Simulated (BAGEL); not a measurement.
**A workflow on C2H3ClSi (SMILES ClC1=C[SiH2]1)**

We compute a single-point energy (HF/def2-SVP), then the energy (NEVPT2(2,2)/def2-SVP), then a single-point energy (CASPT2(2,2)/def2-SVP) of C2H3ClSi. 

The calculation is run with BAGEL 1.2.2.

1 further run of the same task is left out (set aside as unsound or not needed).

### Step 1. Starting point

C2H3ClSi: 7 atoms, total charge 0, spin state singlet. SMILES: `ClC1=C[SiH2]1`. The Cl1–C2 distance was set to 4.761 Å, away from the relaxed value. At this shape a bond of the SMILES string is far longer than usual.

Bond lengths: C2–C3 1.327 Å, C2–Si4 1.804 Å, C3–Si4 1.819 Å, C3–H5 1.082 Å, Si4–H6 1.482 Å, Si4–H7 1.482 Å. Angles: C2–C3–Si4 67.9°, C3–C2–Si4 69.2°, C2–Si4–C3 43.0°, C2–C3–H5 137.0°, Si4–C3–H5 155.1°, C2–Si4–H6 121.6°, C2–Si4–H7 121.6°, C3–Si4–H6 121.6°, C3–Si4–H7 121.6°, H6–Si4–H7 111.4°.

### Step 2. The energy at HF/def2-SVP (density fitting with svp-jkfit) (run 1)

hf.json

```json
{ "bagel": [

{
  "title": "molecule",
  "basis": "svp",
  "df_basis": "svp-jkfit",
  "angstrom": "false",
  "geometry": [
    { "atom": "Cl", "xyz": [    -4.96877217,    -9.34549126,     1.62221649 ] },
    { "atom": "C", "xyz": [    -0.67652195,    -1.54938645,     0.30840330 ] },
    { "atom": "C", "xyz": [     1.58132282,    -0.62360962,     0.88193518 ] },
    { "atom": "Si", "xyz": [    -0.35130009,     1.64708529,    -0.82940080 ] },
    { "atom": "H", "xyz": [     3.26450188,    -1.27329746,     1.84361681 ] },
    { "atom": "H", "xyz": [    -1.58321255,     3.80080615,     0.47016386 ] },
    { "atom": "H", "xyz": [     0.09032891,     2.20379861,    -3.53870114 ] }
  ]
},

{ "title": "hf", "charge": 0 },

{ "title": "print", "file": "orbitals.molden", "orbitals": "true" }

]}
```

Started as:

```sh
$ BAGEL_NUM_THREADS=1 BAGEL hf.json > hf.out
```

Log:

```text
* using 1 threads per process

  ===============================================================
  ===============================================================

  *** Geometry ***

  { "atom" : "Cl", "xyz" : [     -4.968772,     -9.345491,      1.622216 ] },
  { "atom" : "C", "xyz" : [     -0.676522,     -1.549386,      0.308403 ] },
  { "atom" : "C", "xyz" : [      1.581323,     -0.623610,      0.881935 ] },
  { "atom" : "Si", "xyz" : [     -0.351300,      1.647085,     -0.829401 ] },
  { "atom" : "H", "xyz" : [      3.264502,     -1.273297,      1.843617 ] },
  { "atom" : "H", "xyz" : [     -1.583213,      3.800806,      0.470164 ] },
  { "atom" : "H", "xyz" : [      0.090329,      2.203799,     -3.538701 ] },

  Number of auxiliary basis functions:      460

  Since a DF basis is specified, we compute 2- and 3-index integrals:
    o Being stored without compression. Storage requirement is 0.023 GB

  Number of basis functions:       79
  Number of electrons      :       46

    * METHOD: MOLECULE                             0.18

  *** RHF ***

  === Nuclear Repulsion ===
   129.4926017329

      * DIIS with orbital gradients will be used.

  === RHF iteration (svp) ===
      0       -825.15551323          0.01132372           0.06
      1       -824.75904113          0.01452013           0.06
      2       -825.22397090          0.00729224           0.06
[... 26 lines of this table left out ...]
     29       -825.29516854          0.00000001           0.05
    * SCF iteration converged.

    * Permanent dipole moment:
           (   -3.206946,    -5.674167,     0.921652) a.u.

    * METHOD: HF                                   1.83

    * METHOD: PRINT                                0.02

  ===============================================================
```

Wall time 2.1 s (1 thread of Arm Neoverse V1, shared host); peak memory 0.14 GiB.

### Step 3. A single-point energy at NEVPT2(2,2)/def2-SVP (density fitting with svp-jkfit) (run 2)

input.json

```json
{ "bagel" : [

{
  "title" : "molecule",
  "basis" : "svp",
  "df_basis" : "svp-jkfit",
  "geometry" : [
    { "atom" : "Cl", "xyz" : [    -4.96877217,    -9.34549126,     1.62221649 ] },
    { "atom" : "C", "xyz" : [    -0.67652195,    -1.54938645,     0.30840330 ] },
    { "atom" : "C", "xyz" : [     1.58132282,    -0.62360962,     0.88193518 ] },
    { "atom" : "Si", "xyz" : [    -0.35130009,     1.64708529,    -0.82940080 ] },
    { "atom" : "H", "xyz" : [     3.26450188,    -1.27329746,     1.84361681 ] },
    { "atom" : "H", "xyz" : [    -1.58321255,     3.80080615,     0.47016386 ] },
    { "atom" : "H", "xyz" : [     0.09032891,     2.20379861,    -3.53870114 ] }
  ]
},

{
  "title" : "hf"
},

{
  "title" : "casscf",
  "nstate" : 1,
  "nact" : 2,
  "nclosed" : 22,
  "active" : [23, 24],
  "maxiter" : 200,
  "natocc" : "true"
},

{
  "title" : "nevpt2",
  "nstate" : 1,
  "nact" : 2,
  "nclosed" : 22,
  "active" : [23, 24],
  "maxiter" : 200,
  "natocc" : "true",
  "ncore" : 12
},

{
  "title" : "print",
  "file" : "orbitals.molden",
  "orbitals" : "true"
}

]}
```

Started as:

```sh
$ BAGEL_NUM_THREADS=1 BAGEL input.json > input.out
```

Log:

```text
* using 1 threads per process

  ===============================================================
  ===============================================================

  *** Geometry ***

[... 31 lines left out ...]
    * SCF iteration converged.
[... 1 line left out ...]
    * Permanent dipole moment:
[... 27 lines left out ...]
    * Second-order optimization converged. *
[... 9 lines left out ...]
     * ci vector, state   0, <S^2> = 0.0000
[... 3 lines left out ...]
    * METHOD: CASSCF                               2.89

    * freezing 12 orbitals

  === DF-NEVPT2 calculation ===

    * 3-index integral transformation done
    * assembly done

      NEVPT2 correlation energy:   -0.4521038570      0.13

          (+0)     -0.3430801231
          (+0)'    -0.0171311591
          (+1)     -0.0301095999
          (+1)'    -0.0000000000
          (+2)     -0.0000084165
          (-1)     -0.0617659678
          (-1)'     0.0000000000
          (-2)     -0.0000085905

      NEVPT2 total energy:       -825.8847301779

    * METHOD: NEVPT2                               0.23

    * METHOD: PRINT                                0.02

  ===============================================================
```

Wall time 5.4 s (1 thread of Arm Neoverse V1, shared host); peak memory 0.14 GiB.

### Step 4. A single-point energy at CASPT2(2,2)/def2-SVP (density fitting with svp-jkfit) (run 3)

caspt2.json

```json
{ "bagel" : [

{
  "title" : "molecule",
  "basis" : "svp",
  "df_basis" : "svp-jkfit",
  "angstrom" : "false",
  "geometry" : [
    { "atom" : "Cl", "xyz" : [    -4.96877217,    -9.34549126,     1.62221649 ] },
    { "atom" : "C", "xyz" : [    -0.67652195,    -1.54938645,     0.30840330 ] },
    { "atom" : "C", "xyz" : [     1.58132282,    -0.62360962,     0.88193518 ] },
    { "atom" : "Si", "xyz" : [    -0.35130009,     1.64708529,    -0.82940080 ] },
    { "atom" : "H", "xyz" : [     3.26450188,    -1.27329746,     1.84361681 ] },
    { "atom" : "H", "xyz" : [    -1.58321255,     3.80080615,     0.47016386 ] },
    { "atom" : "H", "xyz" : [     0.09032891,     2.20379861,    -3.53870114 ] }
  ]
},

{ "title" : "hf", "charge" : 0 },

{ "title" : "casscf", "nstate" : 1, "nact" : 2, "nclosed" : 22, "charge" : 0, "active" : [23, 24], "maxiter" : 200, "natocc" : "true" },

{ "title" : "print", "file" : "orbitals.molden", "orbitals" : "true" },

{ "title" : "smith", "method" : "caspt2", "ms" : "true", "xms" : "true", "sssr" : "true", "shift" : 0.2, "shift_imag" : "true", "ncore" : 12 }

]}
```

Started as:

```sh
$ BAGEL_NUM_THREADS=1 BAGEL caspt2.json > caspt2.out
```

Log:

```text
* using 1 threads per process

  ===============================================================
  ===============================================================

  *** Geometry ***

[... 33 lines left out ...]
    * Permanent dipole moment:
[... 37 lines left out ...]
     * ci vector, state   0, <S^2> = 0.0000
[... 21 lines left out ...]
       #      aibj      arbs      arbi      airj      risj      airs      arst      rist         Etot      error   time
[... 7 lines left out ...]
      ------------------------------------------------------------------------------------------------------------------

    * CASPT2 energy : state  0     -825.8956728707
        w/o shift correction       -825.8917775178
        reference weight              0.8398480624

    * METHOD: SMITH                                0.35

  ===============================================================
```

It took 5.4 s on 1 thread of Arm Neoverse V1, shared host; peak memory 0.14 GiB.

### Step 5. Summary of results

| quantity | value |
| --- | --- |
| run 1, HF/def2-SVP: total energy | -825.29517 Eh |
| run 1, HF/def2-SVP: dipole moment | 16.73 D |
| run 1, HF/def2-SVP: HOMO energy | -6.78 eV |
| run 1, HF/def2-SVP: LUMO energy | -3.74 eV |
| run 1, HF/def2-SVP: HOMO–LUMO gap | 3.04 eV |
| run 2, NEVPT2(2,2)/def2-SVP: total energy | -825.88473 Eh |
| run 3, CASPT2(2,2)/def2-SVP: total energy | -825.89567 Eh |

**Reading.** One bond (run 1, HF/def2-SVP) is far stretched, which a spin-restricted single reference describes badly; a broken-symmetry solution may lie lower.
